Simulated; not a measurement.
# Ba2SrTeO6: the cost of one run

Method: DFT PBEsol, scalar-relativistic, plane waves, PAW.

3 further runs of the same task are left out: 3 set aside as unsound or not needed.

**1. The starting structure**

It takes space group R-3 (No. 148, trigonal). The conventional cell has a = 6.094 Å, b = 6.094 Å, c = 14.614 Å, α = 90.00°, β = 90.00°, γ = 120.00°. Around Ba (site symmetry 3) lie 9 O at 2.72 to 3.10 Å. Around Sr (site symmetry -3) lie 6 O at 2.39 Å. Te (site symmetry -3) has 6 O at 1.94 Å as nearest neighbours. Around O (site symmetry 1) lie 1 Te at 1.94 Å and 1 Sr at 2.39 Å and 1 Ba at 2.72 Å.

As a file:

```cif
data_structure
_symmetry_space_group_name_H-M 'R-3:H'
_symmetry_Int_Tables_number 148
_cell_length_a 6.0940
_cell_length_b 6.0940
_cell_length_c 14.6140
_cell_angle_alpha 90.000
_cell_angle_beta 90.000
_cell_angle_gamma 120.000
_cell_volume 470.01
loop_
_atom_site_label
_atom_site_type_symbol
_atom_site_symmetry_multiplicity
_atom_site_Wyckoff_symbol
_atom_site_fract_x
_atom_site_fract_y
_atom_site_fract_z
_atom_site_occupancy
Ba1 Ba 6 c 0.33333 0.66667 0.91898 1
Sr1 Sr 3 a 0.00000 0.00000 0.00000 1
Te1 Te 3 b 0.33333 0.66667 0.16667 1
O1 O 18 f 0.24138 0.86878 0.09006 1
```

It goes back to an entry of the Materials Project, which need not be the stable form.

This cell was relaxed beforehand with the same method: volume 15.67 Å³/atom, gap on the mesh 3.46 eV.

**2. Zero of energy**

Reference values: F = -25492.8025 eV; pressure -0.01 GPa; largest force 0.001 eV/Å; gap on the mesh 3.46 eV. It was computed beforehand with the settings of the runs below.

**3. Next: a frozen normal mode**

Mode 4 of the phonon run on this cell, counted from the lowest, is frozen in: each atom moves by x times its row below, so x is the largest displacement.

```
atom      ux      uy      uz
 Ba1  -0.094   0.187   0.000
 Ba2   0.094  -0.187   0.000
 Sr3   0.000   0.000   0.000
 Te4   0.000   0.000   0.000
  O5   0.238  -0.548  -0.754
  O6   0.171  -0.518  -0.033
  O7   0.179  -0.591   0.787
  O8  -0.238   0.548   0.754
  O9  -0.179   0.591  -0.787
 O10  -0.171   0.518   0.033
```

**4. At x = -0.400 Å**

Input file input.yaml:

```yaml
crystal:
  lattice:
    - [3.0470117824, 1.7591930728, 4.8713463601]
    - [-3.0470117824, 1.7591930728, 4.8713463601]
    - [0.0, -3.5183861456, 4.8713463601]
  atoms:
    - { symbol: Ba, position: [0.2513809205, 0.2390919823, 0.2664660012] }
    - { symbol: Ba, position: [0.7486190795, 0.7609080177, 0.7335339988] }
    - { symbol: Sr, position: [0.0, 0.0, 0.0] }
    - { symbol: Te, position: [0.5, 0.5, 0.5] }
    - { symbol: O, position: [0.3571836608, 0.7744893703, 0.2004099853] }
    - { symbol: O, position: [0.7267306, 0.2530647939, 0.2931188222] }
    - { symbol: O, position: [0.2103804686, 0.3440356898, 0.6511618828] }
    - { symbol: O, position: [0.6428163392, 0.2255106297, 0.7995900147] }
    - { symbol: O, position: [0.7896195314, 0.6559643102, 0.3488381172] }
    - { symbol: O, position: [0.2732694, 0.7469352061, 0.7068811778] }
basis:
  ecutwfc: 420
kpoints:
  mp_grid: { grid: [6, 6, 6] }
hamiltonian:
  xc: pbesol
scf:
  occupations: { method: gaussian, width: 0.05 }
output:
  forces: true
  stress: true
  eigenvalues: true
```

Run with:

```
> dft run input.yaml --threads 2 --pin off --max-ram 5120MiB --backend cpu --events-out ev --progress --plain --runs-dir out
```

**Question.** How long does this run take on 2 threads of Arm Neoverse V1, shared host, and how much memory does it need?

About 33 s, with a peak of 0.89 GiB.
